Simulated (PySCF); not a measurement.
# HF/def2-SVP (density fitting with def2-universal-jkfit, core potential) run of AuBr (bromogold)

What is the vertical singlet–triplet gap of AuBr (bromogold) at HF/def2-SVP (density fitting with def2-universal-jkfit, core potential)? Input form: a Python script.

Program for the calculation: PySCF 2.14.0.

4 further runs of the same task are left out: 4 that didn't finish.

## (1) The molecule

AuBr has 2 atoms, charge 0, and is taken as a singlet. SMILES: `[Br][Au]`. The coordinates come from a PBE0-D4/def2-TZVP relaxation.

Bond lengths: Br1–Au2 2.350 Å.

## (2) A single-point energy at HF/def2-SVP (density fitting with def2-universal-jkfit, core potential)

File input.xyz:

```xyz
2

Br     1.015100    -0.384900     0.506300
Au    -0.985700     0.324700    -0.502200
```

File input.py:

```python
from pyscf import gto

system = gto.M(
    atom='input.xyz',
    basis='def2-svp',
    ecp={'Au': 'def2-svp'},
    max_memory=1860,
    charge=0,
    verbose=3,
)

hf = system.RHF()
hf = hf.density_fit(auxbasis='def2-universal-jkfit')
hf.conv_tol = 1e-10
hf.kernel()
if not hf.converged:
    hf = hf.newton().run(hf.mo_coeff, hf.mo_occ)

e_tot = hf.e_tot
print('E = %.10f Eh' % e_tot)
```

Command:

```
$ OMP_NUM_THREADS=1 python input.py
```

Output:

```text
converged SCF energy = -2706.92015199494
E = -2706.9201519949 Eh
```

Run time: 1.3 s. Hardware: 1 thread of Arm Neoverse V1, shared host; peak memory 0.14 GiB.

## (3) The triplet

File calc.py:

```python
from pyscf import gto

system = gto.M(
    atom='''
Br     1.015100    -0.384900     0.506300
Au    -0.985700     0.324700    -0.502200
''',
    charge=0,
    spin=2,
    max_memory=1860,
    verbose=4,
    ecp={'Au': 'def2-svp'},
    basis='def2-svp',
)

mf = system.UHF()
mf = mf.density_fit(auxbasis='def2-universal-jkfit')
mf.conv_tol = 1e-10
mf.kernel()
if not mf.converged:
    mf = mf.newton().run(mf.mo_coeff, mf.mo_occ)

etot = mf.e_tot
print('E(%s) = %.9f' % ('HF', etot))
```

Command:

```
$ OMP_NUM_THREADS=1 python calc.py
```

Output:

```text
PySCF version 2.14.0

[INPUT] num. atoms = 2
[INPUT] num. electrons = 54
[INPUT] charge = 0
[INPUT] spin (= nelec alpha-beta = 2S) = 2
[INPUT] symmetry False subgroup None
[INPUT] Mole.unit = angstrom
[INPUT] Symbol           X                Y                Z      unit          X                Y                Z       unit  Magmom
[INPUT]  1 Br     1.015100000000  -0.384900000000   0.506300000000 AA    1.918260989046  -0.727355585345   0.956768336867 Bohr   0.0
[INPUT]  2 Au    -0.985700000000   0.324700000000  -0.502200000000 AA   -1.862703040984   0.613594072646  -0.949020459757 Bohr   0.0

nuclear repulsion = 149.728201130318
number of shells = 24
number of NR pGTOs = 131
number of NR cGTOs = 64
basis = def2-svp
ecp = {'Au': 'def2-svp'}

[... 20 lines left out ...]
WARN: beta  nocc = 26  HOMO -0.701160396822972 >= LUMO -0.701160396822834
[... 1 line left out ...]
WARN: HOMO -0.559296625058212 >= LUMO -0.701160396822834
[... 70 lines left out ...]
converged SCF energy = -2706.82990247923  <S^2> = 2.0183494  2S+1 = 3.0122081
E(HF) = -2706.829902479
```

Wall time 2 s (1 thread of Arm Neoverse V1, shared host); peak memory 0.14 GiB.

## (4) What came out

At HF/def2-SVP (density fitting with def2-universal-jkfit, core potential):

| quantity | value |
| --- | --- |
| singlet: total energy | -2706.92015 Eh |
| singlet: dipole moment | 5.15 D |
| singlet: HOMO energy | -10.08 eV |
| singlet: LUMO energy | -0.62 eV |
| singlet: HOMO–LUMO gap | 9.46 eV |
| triplet: total energy | -2706.82990 Eh |
| triplet: dipole moment | 2.64 D |
| triplet: HOMO energy (highest over α and β) | -6.95 eV |
| triplet: LUMO energy (lowest over α and β) | -2.34 eV |
| triplet: ⟨S²⟩ | 2.018 |
| vertical energy of the triplet above the singlet | 2.456 eV |

At this shape the triplet lies 2.46 eV (237 kJ/mol) above the singlet.
